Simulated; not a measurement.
# Sc3NbO2: from a guess to a relaxed structure

The task: take a trial cell of Sc3NbO2 to zero force and stress.

Method: DFT PBE, scalar-relativistic, plane waves, PAW.

2 further runs of the same task are left out: 1 that didn't finish, 1 set aside as unsound or not needed.

**1. The structure to begin with**

It takes space group P6mm (No. 183, hexagonal). The conventional cell has a = 5.155 Å, b = 5.155 Å, c = 3.621 Å, α = 90.00°, β = 90.00°, γ = 120.00°. Around Sc (site symmetry 2mm) lie 4 O at 2.33 to 2.35 Å and 4 Sc at 2.58 Å. Nb (site symmetry 6mm) has 6 O at 2.99 Å and 12 Sc at 3.01 to 3.30 Å as nearest neighbours. O (site symmetry 3m) is surrounded by 6 Sc at 2.33 to 2.35 Å and 3 Nb at 2.99 Å.

Structure file:

```
Sc Nb O
1.0
     5.15484    0.00000    0.00000
    -2.57742    4.46422    0.00000
     0.00000    0.00000    3.62060
Sc Nb O
3 1 2
Direct
  0.50000 0.50000 0.45952
  0.50000 0.00000 0.45952
  0.00000 0.50000 0.45952
  0.00000 0.00000 0.88881
  0.66667 0.33333 0.96314
  0.33333 0.66667 0.96314
```

The cell is invented: species swapped into a database cell of ErCo3Ge2 (P6mm, No. 183), with Nb on the Er sites, Sc on the Co sites and O on the Ge sites. The dimensions are guesses.

**2. A first look at the guess**

File input.yaml:

```yaml
crystal:
  lattice:
    - [5.15483533, 0.0, 0.0]
    - [-2.57741767, 4.46421835, 0.0]
    - [0.0, 0.0, 3.62059938]
  atoms:
    - { symbol: Sc, position: [0.5, 0.5, 0.45951599] }
    - { symbol: Sc, position: [0.5, 0.0, 0.45951599] }
    - { symbol: Sc, position: [0.0, 0.5, 0.45951599] }
    - { symbol: Nb, position: [0.0, 0.0, 0.88881302] }
    - { symbol: O, position: [0.66666667, 0.33333333, 0.96313798] }
    - { symbol: O, position: [0.33333333, 0.66666667, 0.96313798] }
basis:
  ecutwfc: 420
kpoints:
  mp_grid: { grid: [6, 6, 6] }
hamiltonian:
  xc: pbe
scf:
  occupations: { method: gaussian, width: 0.1 }
  lower_state_search: "off"
output:
  forces: true
  stress: true
  eigenvalues: true
```

Command:

```console
dft run input.yaml --threads 1 --pin off --max-ram 2560MiB --backend cpu --events-out ev --progress --plain --runs-dir out
```

Output, shortened:

```text
[...]
SCF converged after 7 iterations
Free energy (F): -12093.950659 eV
[...]
E sigma→0 (E₀):  -12093.933737 eV
Entropy (-TS):   -0.033844 eV (-5.641 meV/atom)
Fermi energy:    14.472541 eV
[...]
--- Forces (eV/Å), atoms counted from 1 ---
  atom   1  Sc     0.00000000    -0.00000000    -0.19942749
  atom   2  Sc     0.00000000    -0.00000000    -0.19942749
  atom   3  Sc    -0.00000000     0.00000000    -0.19942749
  atom   4  Nb    -0.00000000    -0.00000000     0.92198652
  atom   5  O     -0.00000000     0.00000000    -0.16189579
  atom   6  O      0.00000000    -0.00000000    -0.16189579
[...]
--- Stress (GPa, compression-positive) ---
       18.784877      -0.000000       0.000000
       -0.000000      18.784877      -0.000000
       -0.000000      -0.000000     -21.279220
  P = ⅓ Tr σ = 5.4302 GPa (54.302 kbar)
--- Band table (eV; the first three rows and the last of 28) ---
[...]
```

Wall time 6.7 s (1 thread of Intel Xeon at 2.70GHz, shared host); peak memory 0.38 GiB.

Read-out: pressure 5.4 GPa, largest force 0.92 eV/Å, gap on this mesh none (metal). A cheap, loose relaxation comes first.

**3. Rough relaxation on the coarse mesh**

Edit input.yaml of step 2 so:

```diff
@@ -25 +25,9 @@
   eigenvalues: true
+  populations: true
+magnetization:
+  spin_polarized: true
+relax:
+  adjacent_minimum: "off"
+  f_tol: 0.04
+  max_steps: 70
+  cell: { stress_tol: 0.4 }
```

Command:

```console
dft run input.yaml --threads 1 --pin off --max-ram 2560MiB --backend cpu --events-out ev --progress --plain --runs-dir out
```

Output:

```text
Warning: RAYON_NUM_THREADS=1 ignored (pool sized by the plan → 1); use --threads N
band count auto-derived: 38 (N_el = 58.0; filled up to band 29; 35 by the electrons, moments and atoms)
Engine: dft, x86_64-unknown-linux-gnu
Pseudopotentials: kind: paw
Pseudopotential: Sc, paw, valence charge 11, recommended cutoff 420 eV (normal), Sc.paw
Pseudopotential: Nb, paw, valence charge 13, recommended cutoff 420 eV (normal), Nb.paw
Pseudopotential: O, paw, valence charge 6, recommended cutoff 420 eV (normal), O.paw
Functional definition: PBE
  parameter kappa = 0.804
  parameter beta = 0.06672455060314922
  exchange = pbe_x(kappa = kappa, mu = beta*pi^2/3)
  correlation = pbe_c(beta = beta)
Crystal: 6 atoms, lattice volume = 83.318 Å³
Basis set: ecut = 420 eV, 1639 PW (Γ), exchange–correlation on 72×72×50 points (8 copies of the dense FFT grid, shifted against one another)
Bands: 38, of which v1, the nominal top of the filled ones, is band 29 counted from 1 (28 counted from 0)
Symmetry: 12 space group operations
Space group: P6mm (ITA 183), of the structure as read, at distance tolerance 4.4e-5 Å
k-points: 28 of 216 (time reversal used)
Non-local potential: Sc, projectors of the file, l = 0: 3, l = 1: 2, l = 2: 3, l = 3: 1
Non-local potential: Nb, projectors of the file, l = 0: 3, l = 1: 2, l = 2: 2, l = 3: 1
Non-local potential: O, projectors of the file, l = 0: 2, l = 1: 2, l = 2: 1
PAW form: soft (Blöchl's): semilocal exchange-correlation on the pseudo side does not see the compensation charge
PAW one-centre angular grid: Sc, 590 points (default); XC on 64 Gauss nodes
PAW one-centre angular grid: Nb, 590 points (default); XC on 64 Gauss nodes
PAW one-centre angular grid: O, 110 points (default); XC on 64 Gauss nodes
Initial density: superposition of atomic densities (chi_scale 0.1, normalization cell, long waves kept (reshape's long-wave potential 0.03 eV rms))
Initial wavefunctions: pseudopotential atomic-orbital guess
Functional: x = pbe(κ = 0.804, μ = 0.2195149727645171), c = pbe(β = 0.06672455060314922)
SCF iter   1: F=—  HF=-12104.669482 eV  |F-HF|=—  |Δ(HF+E_count)|=         —  Δρ=1.18e-1 (↑1.18e-1 ↓1.18e-1)  dr2=7.07e1  dr2_m=0.00e0  M=0.000 μB ∫|m|=0.000 μB  β_m=0.30  ethr=3.10e-3  ⟨swp⟩=4.9  Hψ=4110  notcnv=0  defer=1
preconditioner: auto → Kerker (q_TF=auto, 2.568 Å⁻¹)  [metal: Δε(μ)=0.012 eV  Ē_g=6.217 eV  σ=0.100 eV  W_gap=0.07  n_scr=26 (ndim 8)  ℏωp=20.7 eV  f_vac=0.000  D(μ)=5.50/eV (n_scr^D=56)]
spin=Collinear: Kerker preconditioning applied to the charge; magnetization (m = ρ↑ − ρ↓) channel mixes plain (no charge-response kernel on spin).
SCF iter   2: F=—  HF=-12095.260333 eV  |F-HF|=—  |Δ(HF+E_count)|=    9.41e0  Δρ=2.74e-2 (↑2.74e-2 ↓2.74e-2)  dr2=5.95e0  dr2_m=0.00e0  M=0.000 μB ∫|m|=0.000 μB  β_m=0.33  ethr=3.10e-3  ⟨swp⟩=4.0  Hψ=2628  notcnv=0  defer=62
SCF iter   3: F=—  HF=-12094.609809 eV  |F-HF|=—  |Δ(HF+E_count)|=   6.51e-1  Δρ=1.74e-2 (↑1.74e-2 ↓1.74e-2)  dr2=2.30e0  dr2_m=0.00e0  M=0.000 μB ∫|m|=0.000 μB  β_m=0.52  ethr=3.10e-3  ⟨swp⟩=2.2  Hψ=1513  notcnv=0  defer=57
SCF iter   4: F=—  HF=-12094.299623 eV  |F-HF|=—  |Δ(HF+E_count)|=   3.10e-1  Δρ=1.19e-2 (↑1.19e-2 ↓1.19e-2)  dr2=1.15e0  dr2_m=0.00e0  M=0.000 μB ∫|m|=0.000 μB  β_m=0.76  ethr=3.10e-3  ⟨swp⟩=2.1  Hψ=1221  notcnv=0  defer=57
SCF iter   5: F=—  HF=-12089.243329 eV  |F-HF|=—  |Δ(HF+E_count)|=    5.06e0  Δρ=7.04e-2 (↑7.04e-2 ↓6.50e-2)  dr2=4.83e-1  dr2_m=3.38e0  M=7.643 μB ∫|m|=7.643 μB  ethr=1.98e-3  ⟨swp⟩=2.1  Hψ=1622  notcnv=0  defer=60
Mixer restart at iter 5: flushing history
SCF iter   6: F=—  HF=-12093.323071 eV  |F-HF|=—  |Δ(HF+E_count)|=         —  Δρ=2.69e-2 (↑2.69e-2 ↓2.51e-2)  dr2=3.99e-1  dr2_m=4.35e-1  M=4.972 μB ∫|m|=4.974 μB  β_m=0.76  ethr=8.33e-4  ⟨swp⟩=4.1  Hψ=5340  notcnv=0  defer=186
SCF iter   7: F=—  HF=-12093.767564 eV  |F-HF|=—  |Δ(HF+E_count)|=   4.44e-1  Δρ=1.89e-2 (↑1.89e-2 ↓1.70e-2)  dr2=4.49e-1  dr2_m=1.89e-1  M=3.834 μB ∫|m|=3.838 μB  β_m=0.88  ethr=6.88e-4  ⟨swp⟩=2.9  Hψ=3623  notcnv=0  defer=135
SCF iter   8: F=—  HF=-12093.965842 eV  |F-HF|=—  |Δ(HF+E_count)|=   1.98e-1  Δρ=1.38e-2 (↑1.38e-2 ↓9.16e-3)  dr2=5.20e-1  dr2_m=4.70e-2  M=3.399 μB ∫|m|=3.401 μB  β_m=0.84  ethr=6.88e-4  ⟨swp⟩=3.0  Hψ=3390  notcnv=0  defer=138
SCF iter   9: F=—  HF=-12094.012863 eV  |F-HF|=—  |Δ(HF+E_count)|=   4.70e-2  Δρ=3.84e-3 (↑3.52e-3 ↓3.84e-3)  dr2=3.55e-2  dr2_m=4.98e-3  M=2.601 μB ∫|m|=2.626 μB  β_m=0.92  ethr=6.88e-4  ⟨swp⟩=2.1  Hψ=3123  notcnv=0  defer=143
SCF iter  10: F=—  HF=-12094.024504 eV  |F-HF|=—  |Δ(HF+E_count)|=   1.16e-2  Δρ=3.03e-3 (↑3.03e-3 ↓2.75e-3)  dr2=2.24e-2  dr2_m=2.38e-3  M=2.435 μB ∫|m|=2.469 μB  β_m=0.87  ethr=6.13e-5  ⟨swp⟩=2.0  Hψ=2922  notcnv=0  defer=138
SCF iter  11: F=—  HF=-12094.025766 eV  |F-HF|=—  |Δ(HF+E_count)|=   1.26e-3  Δρ=1.74e-3 (↑1.74e-3 ↓8.07e-4)  dr2=2.96e-3  dr2_m=7.91e-4  M=2.347 μB ∫|m|=2.389 μB  β_m=0.90  ethr=3.87e-5  ⟨swp⟩=2.0  Hψ=2781  notcnv=0  defer=132
SCF iter  12: F=—  HF=-12094.027258 eV  |F-HF|=—  |Δ(HF+E_count)|=   1.49e-3  Δρ=6.61e-4 (↑6.61e-4 ↓4.15e-4)  dr2=2.22e-4  dr2_m=2.01e-4  M=2.274 μB ∫|m|=2.350 μB  β_m=0.95  ethr=5.11e-6  ⟨swp⟩=2.1  Hψ=3198  notcnv=0  defer=132
SCF iter  13: F=—  HF=-12094.027734 eV  |F-HF|=—  |Δ(HF+E_count)|=   4.76e-4  Δρ=2.51e-4 (↑2.51e-4 ↓2.13e-4)  dr2=2.89e-5  dr2_m=3.56e-5  M=2.260 μB ∫|m|=2.365 μB  β_m=0.98  ethr=3.83e-7  ⟨swp⟩=2.2  Hψ=3556  notcnv=0  defer=128
SCF iter  14: F=—  HF=-12094.027808 eV  |F-HF|=—  |Δ(HF+E_count)|=   7.39e-5  Δρ=8.54e-5 (↑6.42e-5 ↓8.54e-5)  dr2=8.19e-6  dr2_m=2.95e-6  M=2.261 μB ∫|m|=2.378 μB  β_m=0.99  ethr=4.99e-8  ⟨swp⟩=2.4  Hψ=3761  notcnv=0  defer=132
SCF iter  15: F=—  HF=-12094.027814 eV  |F-HF|=—  |Δ(HF+E_count)|=   6.25e-6  Δρ=1.34e-5 (↑1.34e-5 ↓9.89e-6)  dr2=3.27e-7  dr2_m=3.86e-8  M=2.262 μB ∫|m|=2.383 μB  β_m=0.99  ethr=1.41e-8  ⟨swp⟩=2.3  Hψ=3534  notcnv=0  defer=132
iter 16 did not close the SCF: its close was put off for a magnetic moment that had not settled (scf_convergence_deferred on its scf_iter line)
SCF iter  16: F=-12094.027814 eV  HF=-12094.027814 eV  |F-HF|=2.51e-8  |Δ(HF+E_count)|=   1.51e-7  Δρ=3.75e-6 (↑3.75e-6 ↓3.47e-6)  dr2=5.35e-8  dr2_m=3.78e-9  M=2.262 μB ∫|m|=2.384 μB  β_m=1.00  ethr=1.72e-10  ⟨swp⟩=11.4  Hψ=9844  notcnv=0
SCF iter  17: F=-12094.027814 eV  HF=-12094.027814 eV  |F-HF|=1.06e-9  |Δ(HF+E_count)|=   1.60e-8  Δρ=1.18e-6 (↑1.18e-6 ↓7.91e-7)  dr2=2.75e-9  dr2_m=3.09e-10  M=2.262 μB ∫|m|=2.384 μB  ethr=9.22e-11  ⟨swp⟩=2.0  Hψ=5959  notcnv=0
SCF 1 converged in 17 iterations: F = -12094.027814 eV  dr2 = 2.75e-9
relax step   1: F+E_penalty+E_count = -12094.02781434 eV  Δ(F+E_penalty+E_count) = +0.000e0 eV  max|allowed force component| = 1.582e-1 eV/Å  Δτ_max = 0.0000 Å  P = +7.598 GPa  Ω = 83.318 Å³  (17 SCF iters, dr2 threshold 1.00e-7 eV, accepted)
[... from here on, the SCF cycles and remarks between the steps are left out ...]
relax step   2: F+E_penalty+E_count = -12095.62413673 eV  Δ(F+E_penalty+E_count) = -1.596e0 eV  max|allowed force component| = 5.109e-1 eV/Å  Δτ_max = 0.0105 Å  P = +4.903 GPa  Ω = 86.327 Å³  energy of the carried Pulay correction = -5.912e-3 eV  (11 SCF iters, dr2 threshold 6.00e-7 eV, accepted)
relax step   3: F+E_penalty+E_count = -12096.85067378 eV  Δ(F+E_penalty+E_count) = -1.227e0 eV  max|allowed force component| = 2.992e-1 eV/Å  Δτ_max = 0.0486 Å  P = +3.978 GPa  Ω = 86.811 Å³  energy of the carried Pulay correction = -6.843e-3 eV  (10 SCF iters, dr2 threshold 6.00e-7 eV, accepted)
relax step   4: F+E_penalty+E_count = -12097.79857583 eV  Δ(F+E_penalty+E_count) = -9.479e-1 eV  max|allowed force component| = 1.939e-1 eV/Å  Δτ_max = 0.0135 Å  P = +3.288 GPa  Ω = 86.530 Å³  energy of the carried Pulay correction = -6.304e-3 eV  (12 SCF iters, dr2 threshold 6.00e-7 eV, accepted)
relax step   5: F+E_penalty+E_count = -12098.52171155 eV  Δ(F+E_penalty+E_count) = -7.231e-1 eV  max|allowed force component| = 5.191e-2 eV/Å  Δτ_max = 0.0334 Å  P = +1.864 GPa  Ω = 86.411 Å³  energy of the carried Pulay correction = -6.073e-3 eV  (19 SCF iters, dr2 threshold 6.00e-7 eV, accepted)
relax step   6: F+E_penalty+E_count = -12098.72065637 eV  Δ(F+E_penalty+E_count) = -1.989e-1 eV  max|allowed force component| = 2.081e-1 eV/Å  Δτ_max = 0.1160 Å  P = +2.628 GPa  Ω = 85.829 Å³  energy of the carried Pulay correction = -4.949e-3 eV  (13 SCF iters, dr2 threshold 6.00e-7 eV, accepted)
relax step   7: F+E_penalty+E_count = -12098.52566516 eV  Δ(F+E_penalty+E_count) = +1.950e-1 eV  max|allowed force component| = 1.028e-1 eV/Å  Δτ_max = 0.0366 Å  P = -9.884 GPa  Ω = 93.642 Å³  energy of the carried Pulay correction = -1.945e-2 eV  (12 SCF iters, dr2 threshold 6.00e-7 eV, rejected (line search))
relax step   8: F+E_penalty+E_count = -12098.74681852 eV  Δ(F+E_penalty+E_count) = -2.616e-2 eV  max|allowed force component| = 8.862e-2 eV/Å  Δτ_max = 0.0591 Å  P = -0.123 GPa  Ω = 87.309 Å³  energy of the carried Pulay correction = -7.796e-3 eV  (13 SCF iters, accepted)
relax step   9: F+E_penalty+E_count = -12098.74955098 eV  Δ(F+E_penalty+E_count) = -2.732e-3 eV  max|allowed force component| = 1.461e-3 eV/Å  Δτ_max = 0.0599 Å  P = -0.016 GPa  Ω = 87.242 Å³  energy of the carried Pulay correction = -7.669e-3 eV  (6 SCF iters, dr2 threshold 4.91e-7 eV, accepted)
relax step  10: F+E_penalty+E_count = -12098.97891648 eV  Δ(F+E_penalty+E_count) = -2.294e-1 eV  max|allowed force component| = 1.465e-3 eV/Å  Δτ_max = 0.0000 Å  P = +2.862 GPa  Ω = 87.242 Å³  stress off target by 4.21e0 GPa  SCF on the basis re-selected at this cell (its energy is not comparable with the rows above)  (8 SCF iters)
relax step  11: F+E_penalty+E_count = -12099.00789402 eV  Δ(F+E_penalty+E_count) = -2.898e-2 eV  max|allowed force component| = 6.782e-3 eV/Å  Δτ_max = 0.0010 Å  P = +0.588 GPa  Ω = 88.899 Å³  energy of the carried Pulay correction = -3.300e-3 eV  (12 SCF iters, dr2 threshold 6.00e-7 eV, accepted)
relax step  12: F+E_penalty+E_count = -12099.00824279 eV  Δ(F+E_penalty+E_count) = -3.488e-4 eV  max|allowed force component| = 4.989e-3 eV/Å  Δτ_max = 0.0005 Å  P = +0.024 GPa  Ω = 89.327 Å³  energy of the carried Pulay correction = -4.228e-3 eV  (5 SCF iters, dr2 threshold 6.00e-7 eV, accepted)
relax step  13: F+E_penalty+E_count = -12099.01288912 eV  Δ(F+E_penalty+E_count) = -4.646e-3 eV  max|allowed force component| = 4.985e-3 eV/Å  Δτ_max = 0.0000 Å  P = +0.040 GPa  Ω = 89.327 Å³  stress off target by 8.21e-2 GPa  SCF on the basis re-selected at this cell (its energy is not comparable with the rows above)  (9 SCF iters)
basis re-selected at this cell: Δ(F+E_penalty+E_count) = -4.646e-3 eV, ΔP = +0.015 GPa vs the last step (what re-selecting the basis moved, of the pressure what is left beyond the Pulay correction that the steps carried, after the strain that the cell walked since its last selection, with what the two solves' SCF thresholds leave and, on support functions, any second-order correction that the steps lacked; it is no measure of the basis error at this ecutwfc). This SCF's stress stands 8.21e-2 GPa from its target on what of the cell is left free (relax.cell.stress_tol is 4.00e-1 GPa) and its largest allowed force component is 4.99e-3 eV/Å (relax.f_tol is 4.00e-2 eV/Å): within both
SCF converged after 9 iterations
Magnetization: -0.0001 μB (28.9999 up, 29.0001 down)
Absolute magnetization: 0.0001 μB (∫|ρ↑−ρ↓|, with the PAW one-centre terms)
Spin contamination: 0.0000 ħ² per cell (⟨S²⟩ above its minimum at these occupations)
Per-site moments (μB) at R_I (Å): [(-5.68468154523482e-6, 0.9242312210228326), (-5.684681545209153e-6, 0.9242312210228331), (-5.6846815452708035e-6, 0.9242312210228332), (-4.220709327582885e-5, 1.1436422443049274), (-2.37840312683641e-6, 0.9242312210228331), (-2.378403126889836e-6, 0.9242312210228326)]
Free energy (F): -12099.012889 eV
Harris-Foulkes:  -12099.012889 eV  (|F-HF|=6.00e-11)
Internal energy: -12098.968042 eV  (E = F + TS)
E sigma→0 (E₀):  -12098.990466 eV
Entropy (-TS):   -0.044847 eV (-7.474 meV/atom)
Fermi energy:    13.341402 eV
--- Per-component energies (eV) ---
  E_band       = -480.582624
  E_kinetic    = 1537.251527
  E_local      = -3649.267423  (includes V_loc(G=0)·N_el)
  E_nonlocal   = 465.841450
  E_hartree    = 1243.817035
  E_xc         = -639.649859
  E_vxc        = -793.667117  (∫ρ·V_xc dr)
  E_paw        = -6256.865661  (= ΣΔE_a)
  E_vpaw       = -528.379968  (= ΣTr[D̂ρ^β])
  E_aug_tail   = 0.004896  (compensation charges beyond the density's cutoff)
  E_ewald      = -4800.100008
  E_smearing   = -0.044847  (= −TS)
  E_closure    = 0.000000  (closes the sum)
  Σ components = -12099.012889   (vs F -12099.012889, Δ=0.00e0)
--- Forces (eV/Å), atoms counted from 1 ---
  atom   1  Sc     0.00000000     0.00000000     0.00323933
  atom   2  Sc     0.00000000     0.00000000     0.00323933
  atom   3  Sc     0.00000000     0.00000000     0.00323933
  atom   4  Nb     0.00000000     0.00000000     0.00025205
  atom   5  O      0.00000000     0.00000000    -0.00498502
  atom   6  O     -0.00000000     0.00000000    -0.00498502
  max |Σ_I F_I| component: 1.03e-8 eV/Å
--- Stress (GPa, compression-positive) ---
        0.082064      -0.000000      -0.000000
       -0.000000       0.082064      -0.000000
       -0.000000      -0.000000      -0.045021
  P = ⅓ Tr σ = 0.0397 GPa (0.397 kbar)
--- Band table (eV; the first three rows and the last of 56) ---
  k-point 0 ↑: bands = ["-40.9612", "-36.2776", "-36.1973", "-36.1973", "-17.0718", "-17.0718", "-16.3575", "-15.6783", "-14.9872", "-14.9872", "-14.6879", "-14.6879", "-14.6105", "-14.5012", "-14.4321", "-14.4321", "-6.8809", "-5.8302", "6.5391", "6.5391", "8.1753", "8.1753", "8.2647", "9.0779", "9.4241", "11.7147", "12.3023", "12.3023", "12.8003", "13.3845", "13.3845", "14.6720", "14.6720", "15.9252", "15.9252", "16.3357", "16.3357", "16.3908"]
[... 3 lines left out ...]
--- Relaxed structure (11 steps of the walk, 10 accepted, 2 SCFs on fresh bases) ---
  F+E_penalty+E_count = -12099.01288912 eV   max|allowed force component| = 4.985e-3 eV/Å   (the final SCF, on the basis selected at the relaxed cell)
  cell:  # Å, volume = 89.3270 Å³
    - [6.099483112621903, 3.415761880109759e-9, -2.3096825346309438e-19]
    - [-3.0497415592690884, 5.282307323776867, 1.1295168653998554e-18]
    - [-1.6222506907603306e-19, 8.224074221852578e-19, 2.772466046799824]
  atoms:
    - { symbol: Sc, position: [0.5, 0.5000000000000001, 0.44887077326357083] }
    - { symbol: Sc, position: [0.5, -3.729186837261054e-26, 0.44887077326357083] }
    - { symbol: Sc, position: [-2.300415382512964e-20, 0.5, 0.44887077326357083] }
    - { symbol: Nb, position: [-2.3390340267314523e-18, 1.5125174058742278e-27, 0.9488046454958027] }
    - { symbol: O, position: [0.6666666666666665, 0.33333333333333326, 0.949109992356742] }
    - { symbol: O, position: [0.33333333333333337, 0.6666666666666666, 0.949109992356742] }
--- Löwdin populations: 6 sites ---
  site symbol       q [e]    m [muB]
     0     Sc     10.3691    -0.0000
     1     Sc     10.3691    -0.0000
     2     Sc     10.3691    -0.0000
     3     Nb     13.2393    -0.0001
     4      O      6.6976    -0.0000
     5      O      6.6976    -0.0000
  spilling = 0.004452 (of n_electrons = 58.000000)
```

Wall time 5.8 min (1 thread of Intel Xeon at 2.70GHz, shared host); peak memory 0.49 GiB.

The steps of the relaxation:

```
step  E - E(step 1) (eV/cell)  largest force component (eV/Å)  pressure (GPa)  volume (Å³)
   1                   0.0000                          0.1582            7.60        83.32
   2                  -1.5963                          0.5109            4.90        86.33
   3                  -2.8229                          0.2992            3.98        86.81
   4                  -3.7708                          0.1939            3.29        86.53
   5                  -4.4939                          0.0519            1.86        86.41
   6                  -4.6928                          0.2081            2.63        85.83
   7                  -4.4979                          0.1028           -9.88        93.64
   8                  -4.7190                          0.0886           -0.12        87.31
   9                  -4.7217                          0.0015           -0.02        87.24
  10                  -4.9511                          0.0015            2.86        87.24
  11                  -4.9801                          0.0068            0.59        88.90
  12                  -4.9804                          0.0050            0.02        89.33
  13                  -4.9851                          0.0050            0.04        89.33
```

Step 1 is the start. Steps 10, 13 each repeat the geometry before them on a plane-wave basis chosen anew, so the energy can jump there without any move. Step 7 was tried and not accepted.

|  | before | after | change |
| --- | --- | --- | --- |
| a (Å) | 5.155 | 6.099 | +18.3 % |
| b (Å) | 5.155 | 6.099 | +18.3 % |
| c (Å) | 3.621 | 2.772 | -23.4 % |
| volume (Å³/atom) | 13.89 | 14.89 | +7.2 % |
| shortest distance (Å) | 2.333 | 2.241 | -4.0 % |
| space group (0.01 Å) | P6mm | P6/mmm | changed |

The run keeps the 12 symmetry operations of the start, so it could not have lowered the symmetry.

Per atom:

```tsv
atom	Löwdin electrons
Sc1	10.37
Sc2	10.37
Sc3	10.37
Nb4	13.24
O5	6.70
O6	6.70
```

The Löwdin counts miss 0.26 of the 58 electrons, which the atomic orbitals do not span, so they are no charges.

(Part 1 of 2 ends here.)
